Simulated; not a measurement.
# Na2Sc (P-3m1): convergence with k mesh

Aim: find how far k mesh must go before the results for Na2Sc settle, at r2SCAN. This setting moves, with any that are tied to it; all else stays.

Program: an electronic-structure code. These are calculated values, not measurements. Logs are shortened: lines on timing, memory, paths and dates and some standing lists are left out, and cuts for length are marked.

## 1. The structure

The structure is trigonal, space group P-3m1 (No. 164). The conventional cell has a = 3.373 Å, b = 3.373 Å, c = 5.630 Å, α = 90.00°, β = 90.00°, γ = 120.00°. Na (site symmetry 3m) has 3 Sc at 2.40 Å as nearest neighbours. Sc (site symmetry -3m) has 6 Na at 2.40 Å as nearest neighbours.

The cell was built by a generator and needn't be a form met in nature.

## 2. With k mesh 3 × 3 × 2

The input, input.yaml:

```yaml
crystal:
  lattice:
    - [3.37308506, 0.0, 0.0]
    - [-1.68654253, 2.92117735, 0.0]
    - [0.0, 0.0, 5.63004703]
  atoms:
    - { symbol: Na, position: [0.33333333, 0.66666667, 0.25] }
    - { symbol: Na, position: [0.66666667, 0.33333333, 0.75] }
    - { symbol: Sc, position: [0.0, 0.0, 0.0] }
hamiltonian:
  xc: r2scan
  pseudopotentials: { kind: nc, accuracy: standard }
kpoints:
  mp_grid: { grid: [3, 3, 2] }
scf:
  occupations: { method: fermi_dirac, width: 0.05 }
output:
  forces: true
  stress: true
  eigenvalues: true
```

Potentials or basis: PseudoDojo standard (PBE files).

Command:

```bash
dft run input.yaml --threads 2 --pin off --max-ram 5632MiB --backend cpu --events-out ev --progress --plain --runs-dir out
```

The log of the run:

```text
Warning: hamiltonian.xc reads the kinetic-energy density τ on the library's norm-conserving files, and those of Na, Sc were made for PBE. This build holds files of Na, Sc that were made for r²SCAN, which a deck under this functional can read where it names no table (hamiltonian.pseudopotentials.accuracy or source), types no xc_functional and has no exact exchange, max_exx_coeff or level of output.embedding that keeps them out. To compare such runs, type hamiltonian.pseudopotentials: {kind: paw, frozen_core: stored} on both or, where PAW refuses one, {kind: nc, accuracy: standard}
Warning: RAYON_NUM_THREADS=2 ignored (pool sized by the plan → 2); use --threads N
Engine: dft, aarch64-unknown-linux-gnu
Pseudopotentials: kind: nc
Pseudopotential: Na, nc, valence charge 9, recommended cutoff 1197.300995 eV (normal), Na.nc.paw (PseudoDojo's, or run here from an input of PseudoDojo's; its table is named by hamiltonian.pseudopotentials.accuracy)
Pseudopotential: Sc, nc, valence charge 11, recommended cutoff 1061.244064 eV (normal), Sc.nc.paw (PseudoDojo's, or run here from an input of PseudoDojo's; its table is named by hamiltonian.pseudopotentials.accuracy)
Functional definition: r2SCAN
  parameter k0 = 0.174
  parameter k1 = 0.065
  parameter a1 = 4.9479
  exchange = r2scan_x(k0 = k0, k1 = k1, a1 = a1)
  correlation = r2scan_c
Crystal: 3 atoms, lattice volume = 55.475 Å³
Basis set: ecut = 1197.300995 eV, 5263 PW (Γ), exchange–correlation on 160×160×256 points (64 copies of the dense FFT grid, shifted against one another)
Bands: 19, of which v1, the nominal top of the filled ones, is band 15 counted from 1 (14 counted from 0)
Symmetry: 12 space group operations
Space group: P-3m1 (ITA 164), of the structure as read, at distance tolerance 3.8e-5 Å
k-points: 6 of 18
Non-local potential: Na, projectors of the file, l = 0: 2, l = 1: 2
Non-local potential: Sc, projectors of the file, l = 0: 2, l = 1: 2, l = 2: 2
Initial density: superposition of atomic densities (chi_scale 0.1, normalization cell, long waves kept (reshape's long-wave potential 0.00 eV rms))
Initial wavefunctions: pseudopotential atomic-orbital guess
Functional: x = r2scan, c = r2scan; τ floored in thin density (d = 2e-4 eV/Å³)
SCF iter   1: F=—  HF=-3810.258782 eV  |F-HF|=—  |Δ(HF+E_count)|=         —  Δρ=4.25e-2  dr2=2.85e0  dr2_τ=3.18e-1  ethr=3.10e-3  ⟨swp⟩=5.8  Hψ=518  notcnv=0
preconditioner: auto → Kerker (q_TF=auto, 2.449 Å⁻¹)  [metal: Δε(μ)=0.150 eV  Ē_g=3.389 eV  σ=0.050 eV  W_gap=0.48  n_scr=22 (ndim 8)  ℏωp=11.1 eV  f_vac=0.000  D(μ)=3.90/eV (n_scr^D=36)]
SCF iter   2: F=—  HF=-3810.044210 eV  |F-HF|=—  |Δ(HF+E_count)|=   2.15e-1  Δρ=2.79e-2  dr2=1.22e0  dr2_τ=5.13e-2  ethr=3.10e-3  ⟨swp⟩=2.0  Hψ=189  notcnv=0
SCF iter   3: F=—  HF=-3809.874467 eV  |F-HF|=—  |Δ(HF+E_count)|=   1.70e-1  Δρ=5.64e-3  dr2=5.58e-2  dr2_τ=3.40e-2  ethr=3.10e-3  ⟨swp⟩=2.3  Hψ=185  notcnv=0
SCF iter   4: F=—  HF=-3809.871859 eV  |F-HF|=—  |Δ(HF+E_count)|=   2.61e-3  Δρ=3.19e-3  dr2=5.77e-3  dr2_τ=4.99e-3  ethr=1.92e-4  ⟨swp⟩=2.7  Hψ=189  notcnv=0
SCF iter   5: F=—  HF=-3809.873129 eV  |F-HF|=—  |Δ(HF+E_count)|=   1.27e-3  Δρ=1.39e-3  dr2=2.01e-3  dr2_τ=2.05e-3  ethr=1.99e-5  ⟨swp⟩=2.2  Hψ=200  notcnv=0
SCF iter   6: F=—  HF=-3809.873109 eV  |F-HF|=—  |Δ(HF+E_count)|=   2.01e-5  Δρ=4.80e-4  dr2=1.61e-4  dr2_τ=2.66e-5  ethr=6.94e-6  ⟨swp⟩=2.0  Hψ=124  notcnv=0
SCF iter   7: F=—  HF=-3809.873173 eV  |F-HF|=—  |Δ(HF+E_count)|=   6.40e-5  Δρ=1.79e-4  dr2=3.30e-5  dr2_τ=1.40e-5  ethr=5.56e-7  ⟨swp⟩=2.8  Hψ=192  notcnv=0
SCF iter   8: F=—  HF=-3809.873321 eV  |F-HF|=—  |Δ(HF+E_count)|=   1.48e-4  Δρ=4.10e-5  dr2=7.48e-7  dr2_τ=1.43e-6  ethr=1.14e-7  ⟨swp⟩=2.2  Hψ=139  notcnv=0
SCF iter   9: F=—  HF=-3809.873321 eV  |F-HF|=—  |Δ(HF+E_count)|=   9.30e-7  Δρ=1.29e-5  dr2=7.20e-8  dr2_τ=1.65e-7  ethr=3.45e-10  ⟨swp⟩=7.7  Hψ=591  notcnv=0
SCF iter  10: F=-3809.873321 eV  HF=-3809.873321 eV  |F-HF|=1.91e-9  |Δ(HF+E_count)|=   3.32e-8  Δρ=3.58e-6  dr2=8.19e-9  dr2_τ=9.73e-9  ethr=2.48e-10  ⟨swp⟩=5.0  Hψ=455  notcnv=0
SCF 1 converged in 10 iterations: F = -3809.873321 eV  dr2 = 8.19e-9
SCF converged after 10 iterations
Free energy (F): -3809.873321 eV
Harris-Foulkes:  -3809.873321 eV  (|F-HF|=1.91e-9)
Internal energy: -3809.835802 eV  (E = F + TS)
E sigma→0 (E₀):  -3809.854562 eV
Entropy (-TS):   -0.037519 eV (-12.506 meV/atom)
Fermi energy:    8.162208 eV
--- Per-component energies (eV) ---
  E_band       = -596.660389
  E_kinetic    = 2026.893534
  E_local      = -3828.752292  (includes V_loc(G=0)·N_el)
  E_nonlocal   = -746.141636
  E_hartree    = 1354.926520
  E_xc         = -612.734895
  E_vxc        = -820.599653  (∫ρ·V_xc dr)
  E_vtau       = 62.085524  (kinetic-family band-sum trace: ∫τ·v_τ [+ j·A + Jᵃ·Aᵃ] dr)
  E_ewald      = -2004.027034
  E_smearing   = -0.037519  (= −TS)
  E_closure    = -0.000000  (closes the sum)
  Σ components = -3809.873321   (vs F -3809.873321, Δ=0.00e0)
--- Forces (eV/Å), atoms counted from 1 ---
  atom   1  Na     0.00000000     0.00000000     3.87293400
  atom   2  Na    -0.00000000    -0.00000000    -3.87293400
  atom   3  Sc     0.00000000    -0.00000000     0.00000000
  max |Σ_I F_I| component: 1.31e-31 eV/Å
--- Stress (GPa, compression-positive) ---
       27.491278       0.000000       0.000000
        0.000000      27.491278       0.000000
        0.000000       0.000000      29.369810
  P = ⅓ Tr σ = 28.1175 GPa (281.175 kbar)
--- Band table (eV; the first three rows and the last of 6) ---
  k-point 0: bands = ["-48.0836", "-48.0642", "-44.0110", "-21.8071", "-21.4831", "-21.4831", "-18.3477", "-18.3139", "-18.3139", "-18.2490", "-18.2490", "-18.2143", "3.0044", "6.3707", "8.4243", "9.2017", "9.2017", "10.4508", "10.4508"]
  k-point 1: bands = ["-48.0807", "-48.0671", "-44.0110", "-21.8071", "-21.4831", "-21.4831", "-18.3090", "-18.3090", "-18.3066", "-18.2571", "-18.2539", "-18.2539", "3.8195", "4.9596", "8.0710", "9.1993", "9.1993", "10.4324", "10.4324"]
  k-point 2: bands = ["-48.0694", "-48.0611", "-44.0015", "-21.8287", "-21.7119", "-21.5535", "-18.3577", "-18.3149", "-18.3119", "-18.2461", "-18.2349", "-18.2226", "5.1619", "7.2284", "8.0250", "8.9159", "10.2470", "10.8153", "11.8472"]
  k-point 5: bands = ["-48.0609", "-48.0609", "-43.9967", "-21.8338", "-21.7107", "-21.7107", "-18.3479", "-18.3213", "-18.3213", "-18.2458", "-18.2249", "-18.2249", "7.4333", "7.4333", "9.0868", "9.0868", "9.2367", "10.2821", "12.5163"]
```

It took 2.7 s on 2 threads of Arm Neoverse V2, shared host; peak memory 0.6 GiB.

What came out:

```yaml
Free_energy: -3809.8733 eV
Pressure: 28.1 GPa
Largest_force: 3.873 eV/Å
Band_gap_on_the_k_mesh: none (metal or under the smearing width)
```

## 3. With k mesh 4 × 4 × 2

Changes to input.yaml since step 2:

```diff
@@ -13,3 +13,3 @@
 kpoints:
-  mp_grid: { grid: [3, 3, 2] }
+  mp_grid: { grid: [4, 4, 2] }
 scf:
```

Potentials or basis: PseudoDojo standard (PBE files).

Command:

```bash
dft run input.yaml --threads 2 --pin off --max-ram 5632MiB --backend cpu --events-out ev --progress --plain --runs-dir out
```

It took 2.8 s on 2 threads of Arm Neoverse V2, shared host; peak memory 0.61 GiB.

Results:

* Free energy: -3809.7549 eV
* Pressure: 29.1 GPa
* Largest force: 3.979 eV/Å
* Band gap on the k mesh: none (metal or under the smearing width)

## 4. With k mesh 4 × 4 × 3

Changes to input.yaml since step 3:

```diff
@@ -13,3 +13,3 @@
 kpoints:
-  mp_grid: { grid: [4, 4, 2] }
+  mp_grid: { grid: [4, 4, 3] }
 scf:
```

Command:

```bash
dft run input.yaml --threads 2 --pin off --max-ram 5632MiB --backend cpu --events-out ev --progress --plain --runs-dir out
```

Run time: 3.2 s. Hardware: 2 threads of Arm Neoverse V2, shared host; peak memory 0.61 GiB.

Results:

```yaml
Free_energy: -3809.7540 eV
Pressure: 28.9 GPa
Largest_force: 3.910 eV/Å
Band_gap_on_the_k_mesh: none (metal or under the smearing width)
```

## 5. With k mesh 5 × 5 × 3

Changes to input.yaml since step 4:

```diff
@@ -13,3 +13,3 @@
 kpoints:
-  mp_grid: { grid: [4, 4, 3] }
+  mp_grid: { grid: [5, 5, 3] }
 scf:
```

Command:

```bash
dft run input.yaml --threads 2 --pin off --max-ram 5632MiB --backend cpu --events-out ev --progress --plain --runs-dir out
```

It took 3.3 s on 2 threads of Arm Neoverse V2, shared host; peak memory 0.63 GiB.

What came out:

```yaml
Free_energy: -3809.7827 eV
Pressure: 28.9 GPa
Largest_force: 3.893 eV/Å
Band_gap_on_the_k_mesh: none (metal or under the smearing width)
```

## 6. With k mesh 7 × 7 × 4

Changes to input.yaml since step 5:

```diff
@@ -13,3 +13,3 @@
 kpoints:
-  mp_grid: { grid: [5, 5, 3] }
+  mp_grid: { grid: [7, 7, 4] }
 scf:
```

Potentials or basis: PseudoDojo standard (PBE files).

Command:

```bash
dft run input.yaml --threads 2 --pin off --max-ram 5632MiB --backend cpu --events-out ev --progress --plain --runs-dir out
```

It took 5.8 s on 2 threads of Arm Neoverse V2, shared host; peak memory 0.69 GiB.

It converged, with:

```yaml
Free_energy: -3809.7679 eV
Pressure: 29.0 GPa
Largest_force: 3.905 eV/Å
Band_gap_on_the_k_mesh: none (metal or under the smearing width)
```

## 7. With k mesh 8 × 8 × 4

Changes to input.yaml since step 6:

```diff
@@ -13,3 +13,3 @@
 kpoints:
-  mp_grid: { grid: [7, 7, 4] }
+  mp_grid: { grid: [8, 8, 4] }
 scf:
```

Command:

```bash
dft run input.yaml --threads 2 --pin off --max-ram 5632MiB --backend cpu --events-out ev --progress --plain --runs-dir out
```

It took 6.8 s on 2 threads of Arm Neoverse V2, shared host; peak memory 0.71 GiB.

The run converged. Its results:

- Free energy: -3809.7673 eV
- Pressure: 28.9 GPa
- Largest force: 3.895 eV/Å
- Band gap on the k mesh: none (metal or under the smearing width)

## 8. With k mesh 10 × 10 × 6

Changes to input.yaml since step 7:

```diff
@@ -13,3 +13,3 @@
 kpoints:
-  mp_grid: { grid: [8, 8, 4] }
+  mp_grid: { grid: [10, 10, 6] }
 scf:
```

Command:

```bash
dft run input.yaml --threads 2 --pin off --max-ram 5632MiB --backend cpu --events-out ev --progress --plain --runs-dir out
```

Wall time 13 s (2 threads of Arm Neoverse V2, shared host); peak memory 0.78 GiB.

The run converged. Its results:

| Property | Result |
| --- | --- |
| Free energy | -3809.7701 eV |
| Pressure | 28.9 GPa |
| Largest force | 3.901 eV/Å |
| Band gap on the k mesh | none (metal or under the smearing width) |

## 9. With k mesh 12 × 12 × 7

Changes to input.yaml since step 8:

```diff
@@ -13,3 +13,3 @@
 kpoints:
-  mp_grid: { grid: [10, 10, 6] }
+  mp_grid: { grid: [12, 12, 7] }
 scf:
```

Potentials or basis: PseudoDojo standard (PBE files).

Command:

```bash
dft run input.yaml --threads 2 --pin off --max-ram 5632MiB --backend cpu --events-out ev --progress --plain --runs-dir out
```

It took 19 s on 2 threads of Arm Neoverse V2, shared host; peak memory 0.86 GiB.

It converged, with:

- Free energy: -3809.7699 eV
- Pressure: 28.9 GPa
- Largest force: 3.898 eV/Å
- Band gap on the k mesh: none (metal or under the smearing width)

## 10. With k mesh 15 × 15 × 8

Changes to input.yaml since step 9:

```diff
@@ -13,3 +13,3 @@
 kpoints:
-  mp_grid: { grid: [12, 12, 7] }
+  mp_grid: { grid: [15, 15, 8] }
 scf:
```

Command:

```bash
dft run input.yaml --threads 2 --pin off --max-ram 5632MiB --backend cpu --events-out ev --progress --plain --runs-dir out
```

Wall time 31 s (2 threads of Arm Neoverse V2, shared host); peak memory 1 GiB.

It converged, with:

- Free energy: -3809.7703 eV
- Pressure: 28.9 GPa
- Largest force: 3.901 eV/Å
- Band gap on the k mesh: none (metal or under the smearing width)

## 11. The series at a glance

```tsv
k mesh	energy less the tightest run, at zero smearing (meV/atom)	pressure (GPa)	largest force (eV/Å)	SCF cycles	CPU time (s)	peak memory (GiB)
3 × 3 × 2	-33.09	28.12	3.873	10	5.2	0.6
4 × 4 × 2	6.29	29.06	3.979	9	5.4	0.61
4 × 4 × 3	5.05	28.92	3.910	10	6.2	0.61
5 × 5 × 3	-4.88	28.86	3.893	9	6.5	0.63
7 × 7 × 4	0.64	28.99	3.905	9	11	0.69
8 × 8 × 4	1.77	28.85	3.895	9	13	0.71
10 × 10 × 6	0.14	28.89	3.901	9	25	0.78
12 × 12 × 7	0.22	28.88	3.898	9	37	0.86
15 × 15 × 8	0.00	28.88	3.901	9	62	1
```

Against the tightest run, the energy stays within 1 meV/atom from 10 × 10 × 6 on; the pressure stays within 0.1 GPa from 8 × 8 × 4 on; the largest force stays within 0.005 eV/Å from 10 × 10 × 6 on. Meshes of other sizes hit other points, so gaps and Fermi surfaces needn't settle smoothly. The tightest run that finished is the yardstick and may itself not be fully converged.

Caveats: the meta-GGA runs on potentials made for a GGA; the pressure on the cell as given is tens of GPa; the potentials were made for another functional, which shifts forces and pressure.
